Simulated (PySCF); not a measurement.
# ZnI⁺: changing the method, part 2 of 2

PySCF 2.14.0; each run moves one setting of the base script, with the edits that it forces. The steps go on from the part before.

### Step 7. Mn15l (UKS)

Variant 5 changes functional: none (Hartree–Fock) → mn15l; SCF type: UHF → UKS; step after the SCF: mp2 → analyze.

input.py reads:

```python
from pyscf import gto, dft

mol = gto.M(
    atom='Zn 0 0 0; I 0 0 2.297',
    basis='def2-svp',
    ecp={'I': 'def2-svp'},
    charge=1,
    spin=0,
    symmetry=True,
    verbose=4,
)
mf = dft.UKS(mol, xc='mn15l')
mf.kernel()
mf.mulliken_pop()
mf.dip_moment()
print('orbital energies (hartree):', [e[max(0, n-3):n+3].round(4) for e, n in zip(mf.mo_energy, mol.nelec)])
```

Started as:

```sh
> OMP_NUM_THREADS=1 python input.py
```

The program printed:

```text
[lines on the frontier levels of each cycle are left out]
[... 49 set-up lines left out, the same as in an earlier log ...]
XC functionals = mn15l
    H. S. Yu, X. He, and D. G. Truhlar.,  J. Chem. Theory Comput. 12, 1280-1293 (2016)
    H. S. Yu, X. He, and D. G. Truhlar.,  J. Chem. Theory Comput. 12, 1280-1293 (2016)
[... 13 set-up lines left out, the same as in an earlier log ...]
init E= -2044.55633572444
cycle= 1 E= -2073.65183601238  delta_E= -29.1  |g|= 2.28  |ddm|=  5.9
cycle= 2 E= -2068.3239009378  delta_E= 5.33  |g|=    3  |ddm|= 5.88
cycle= 3 E= -2075.07084367936  delta_E= -6.75  |g|= 0.847  |ddm|= 4.35
cycle= 4 E= -2075.46724184695  delta_E= -0.396  |g|= 0.442  |ddm|= 1.59
cycle= 5 E= -2075.50195418426  delta_E= -0.0347  |g|= 0.191  |ddm|= 0.42
cycle= 6 E= -2075.5288864973  delta_E= -0.0269  |g|= 0.049  |ddm|= 0.458
cycle= 7 E= -2075.53106327565  delta_E= -0.00218  |g|= 0.0109  |ddm|= 0.116
cycle= 8 E= -2075.53112769589  delta_E= -6.44e-05  |g|= 0.00238  |ddm|= 0.0186
cycle= 9 E= -2075.53113271195  delta_E= -5.02e-06  |g|= 0.000191  |ddm|= 0.00581
cycle= 10 E= -2075.53113274745  delta_E= -3.55e-08  |g|= 2.19e-05  |ddm|= 0.000439
cycle= 11 E= -2075.53113274758  delta_E= -1.25e-10  |g|= 1.58e-05  |ddm|= 3.06e-05
Extra cycle  E= -2075.53113274758  delta_E= 9.09e-13  |g|= 1.41e-05  |ddm|= 1.97e-05
converged SCF energy = -2075.53113274758  <S^2> = -7.1054274e-15  2S+1 = 1
 ** Mulliken pop       alpha | beta **
pop of  0 Zn 1s        0.99997 | 0.99997
pop of  0 Zn 2s        0.99971 | 0.99971
pop of  0 Zn 3s        0.99571 | 0.99571
pop of  0 Zn 4s        0.43004 | 0.43004
pop of  0 Zn 5s       -0.01420 | -0.01420
pop of  0 Zn 2px       0.99977 | 0.99977
pop of  0 Zn 2py       0.99977 | 0.99977
pop of  0 Zn 2pz       0.99972 | 0.99972
pop of  0 Zn 3px       0.99932 | 0.99932
pop of  0 Zn 3py       0.99932 | 0.99932
pop of  0 Zn 3pz       0.99944 | 0.99944
pop of  0 Zn 4px       0.05510 | 0.05510
pop of  0 Zn 4py       0.05510 | 0.05510
pop of  0 Zn 4pz       0.06015 | 0.06015
pop of  0 Zn 3dxy      0.81039 | 0.81039
pop of  0 Zn 3dyz      0.80622 | 0.80622
pop of  0 Zn 3dz^2     0.79445 | 0.79445
pop of  0 Zn 3dxz      0.80622 | 0.80622
pop of  0 Zn 3dx2-y2    0.81039 | 0.81039
pop of  0 Zn 4dxy      0.18952 | 0.18952
pop of  0 Zn 4dyz      0.19288 | 0.19288
pop of  0 Zn 4dz^2     0.19323 | 0.19323
pop of  0 Zn 4dxz      0.19288 | 0.19288
pop of  0 Zn 4dx2-y2    0.18952 | 0.18952
pop of  0 Zn 4f-3      0.00000 | 0.00000
pop of  0 Zn 4f-2      0.00000 | 0.00000
pop of  0 Zn 4f-1      0.00001 | 0.00001
pop of  0 Zn 4f+0      0.00001 | 0.00001
pop of  0 Zn 4f+1      0.00001 | 0.00001
pop of  0 Zn 4f+2      0.00000 | 0.00000
pop of  0 Zn 4f+3      0.00000 | 0.00000
pop of  1 I 4s        0.91009 | 0.91009
pop of  1 I 5s        0.11111 | 0.11111
pop of  1 I 6s        0.67525 | 0.67525
pop of  1 I 7s        0.27713 | 0.27713
pop of  1 I 4px       0.48674 | 0.48674
pop of  1 I 4py       0.48674 | 0.48674
pop of  1 I 4pz       0.49645 | 0.49645
pop of  1 I 5px       0.52053 | 0.52053
pop of  1 I 5py       0.52053 | 0.52053
pop of  1 I 5pz       0.50678 | 0.50678
pop of  1 I 6px       0.47101 | 0.47101
pop of  1 I 6py       0.47101 | 0.47101
pop of  1 I 6pz       0.32793 | 0.32793
pop of  1 I 7px       0.46330 | 0.46330
pop of  1 I 7py       0.46330 | 0.46330
pop of  1 I 7pz       0.22741 | 0.22741
pop of  1 I 4dxy      0.97696 | 0.97696
pop of  1 I 4dyz      0.97646 | 0.97646
pop of  1 I 4dz^2     0.97581 | 0.97581
pop of  1 I 4dxz      0.97646 | 0.97646
pop of  1 I 4dx2-y2    0.97696 | 0.97696
pop of  1 I 5dxy      0.02313 | 0.02313
pop of  1 I 5dyz      0.02867 | 0.02867
pop of  1 I 5dz^2     0.03381 | 0.03381
pop of  1 I 5dxz      0.02867 | 0.02867
pop of  1 I 5dx2-y2    0.02313 | 0.02313
In total            27.00000 | 27.00000
 ** Mulliken atomic charges   ( Nelec_alpha | Nelec_beta ) **
charge of  0Zn =      0.87071  (    14.56464     14.56464 )
charge of  1I =      0.12929  (    12.43536     12.43536 )

WARN: System has nonzero charge 1; the dipole moment is origin-dependent.
Location of origin: [0. 0. 0.]

Dipole moment(X, Y, Z, Debye):  0.00000,  0.00000,  0.07553
orbital energies (hartree): [array([-0.5367, -0.451 , -0.451 , -0.3722, -0.2109, -0.2109]), array([-0.5367, -0.451 , -0.451 , -0.3722, -0.2109, -0.2109])]
```

Wall time 5.4 s (1 thread of Intel Xeon Platinum 8488C, shared host).

This run: E(SCF) = -2075.531133 Eh, 11 cycles.

### Step 8. ROHF

Variant 6 changes SCF type: UHF → ROHF.

input.py reads:

```python
from pyscf import gto, scf, mp

mol = gto.M(
    atom='Zn 0 0 0; I 0 0 2.297',
    basis='def2-svp',
    ecp={'I': 'def2-svp'},
    charge=1,
    spin=0,
    symmetry=True,
    verbose=4,
)
mf = scf.ROHF(mol)
mf.kernel()
mp.MP2(mf).kernel()
mf.dip_moment()
print('orbital energies (hartree):', mf.mo_energy[..., max(0, mol.nelec[1]-3):mol.nelec[0]+3].round(4))
```

Started as:

```sh
> OMP_NUM_THREADS=1 python input.py
```

The program printed:

```text
[... 32 set-up lines left out, the same as in an earlier log ...]
******** <class 'pyscf.scf.hf_symm.SymAdaptedROHF'> ********
method = SymAdaptedROHF
[... 12 set-up lines left out, the same as in an earlier log ...]
num. doubly occ = 27  num. singly occ = 0
[... 3 set-up lines left out, the same as in an earlier log ...]
init E= -2042.11974730851
HOMO (A1) = -1.14177182658582  LUMO (A1) = -0.582488096915526
cycle= 1 E= -2073.01338387102  delta_E= -30.9  |g|= 2.16  |ddm|= 5.35
HOMO (E1y) = -0.306667972592408  LUMO (A1) = -0.284822632429183
cycle= 2 E= -2073.46216891284  delta_E= -0.449  |g|= 1.32  |ddm|= 3.44
HOMO (E1y) = -0.600620539041849  LUMO (A1) = -0.244951451058128
cycle= 3 E= -2073.94206306934  delta_E= -0.48  |g|= 0.292  |ddm|=  1.5
HOMO (E1y) = -0.570109111782699  LUMO (A1) = -0.268495471486268
cycle= 4 E= -2073.96355458642  delta_E= -0.0215  |g|= 0.0888  |ddm|= 0.293
HOMO (E1y) = -0.563818816316896  LUMO (A1) = -0.262026905426481
cycle= 5 E= -2073.96498648378  delta_E= -0.00143  |g|= 0.0228  |ddm|= 0.0589
HOMO (E1y) = -0.566441941487149  LUMO (A1) = -0.259360669352169
cycle= 6 E= -2073.96518157865  delta_E= -0.000195  |g|= 0.00482  |ddm|= 0.0282
HOMO (E1y) = -0.566238942308402  LUMO (A1) = -0.259520978564417
cycle= 7 E= -2073.96519769556  delta_E= -1.61e-05  |g|= 0.00137  |ddm|= 0.0097
HOMO (E1y) = -0.565999625638621  LUMO (A1) = -0.259345347689298
cycle= 8 E= -2073.96519879251  delta_E= -1.1e-06  |g|= 0.000279  |ddm|= 0.00263
HOMO (E1y) = -0.565945650386244  LUMO (A1) = -0.259356820066799
cycle= 9 E= -2073.96519886148  delta_E= -6.9e-08  |g|= 8.34e-05  |ddm|= 0.000744
HOMO (E1y) = -0.565966534521209  LUMO (A1) = -0.259354617265068
cycle= 10 E= -2073.96519886972  delta_E= -8.24e-09  |g|= 2.91e-05  |ddm|= 0.000252
HOMO (E1y) = -0.565971246870692  LUMO (A1) = -0.259351645620491
cycle= 11 E= -2073.96519887078  delta_E= -1.05e-09  |g|= 9e-06  |ddm|= 8.04e-05
HOMO (E1y) = -0.565972632629904  LUMO (A1) = -0.259351644528451
cycle= 12 E= -2073.96519887089  delta_E= -1.18e-10  |g|= 2.74e-06  |ddm|= 3.04e-05
HOMO (E1y) = -0.565973325742934  LUMO (A1) = -0.259351355468134
Extra cycle  E= -2073.96519887091  delta_E= -1.18e-11  |g|= 1.35e-06  |ddm|= 4.62e-06
converged SCF energy = -2073.96519887091

WARN: RMP2 method does not support ROHF method. ROHF object is converted to UHF object and UMP2 method is called.

******** <class 'pyscf.mp.ump2.UMP2'> ********
nocc = (np.int64(27), np.int64(27)), nmo = (57, 57)
E(UMP2) = -2074.44248658922  E_corr = -0.47728771831173
E(SCS-UMP2) = -2074.39332360507  E_corr = -0.428124734164991
E_corr(same-spin) = -0.166869839779714
E_corr(oppo-spin) = -0.310417878532016

WARN: System has nonzero charge 1; the dipole moment is origin-dependent.
Location of origin: [0. 0. 0.]

Dipole moment(X, Y, Z, Debye):  0.00000,  0.00000, -1.33365
orbital energies (hartree): [-0.6435 -0.566  -0.566  -0.2594 -0.0762 -0.0762]
```

Run time: 1.5 s. Hardware: 1 thread of Intel Xeon Platinum 8488C, shared host.

This run: E(SCF) = -2073.965199 Eh (no change), 12 cycles, E(MP2) − E(SCF) = -0.47729 Eh.

### Step 9. Comparison

The summary covers parts 1 to 2.

| run | E(SCF) (hartree) | from base (eV) | cycles | gap (eV) | after the SCF |
| --- | --- | --- | --- | --- | --- |
| base | -2073.965199 | 0 | 11 | 8.34 | MP2 correlation -12.988 eV |
| MP2 | -2073.965199 | 0.0000 | 11 | 8.34 | MP2 correlation -12.228 eV, core frozen |
| m06l (UKS) | -2076.664278 | not comparable | 12 | 2.09 | n/a |
| mn15 (UKS) | -2076.089797 | not comparable | 12 | 4.53 | n/a |
| revpbe (UKS) | -2076.471199 | not comparable | 13 | 1.37 | n/a |
| mn15l (UKS) | -2075.531133 | not comparable | 11 | 2.14 | n/a |
| ROHF | -2073.965199 | 0.0000 | 12 | n/a | MP2 correlation -12.988 eV |

Wall time on 1 thread of Intel Xeon Platinum 8488C, shared host, start-up included: base 1.3 s; MP2 1.4 s; m06l (UKS) 5.8 s; mn15 (UKS) 6.2 s; revpbe (UKS) 3.6 s; mn15l (UKS) 5.4 s; ROHF 1.5 s.

No change of the SCF energy comes from ROHF. The gap between the frontier levels is 1.4 eV with revpbe (0 % exact exchange) and 4.5 eV with mn15 (44 %): exact exchange opens it. Total energies of different functionals can't be compared with each other; differences within one functional can. The dearest run is “mn15 (UKS)”, at 6.2 s against 1.3 s.
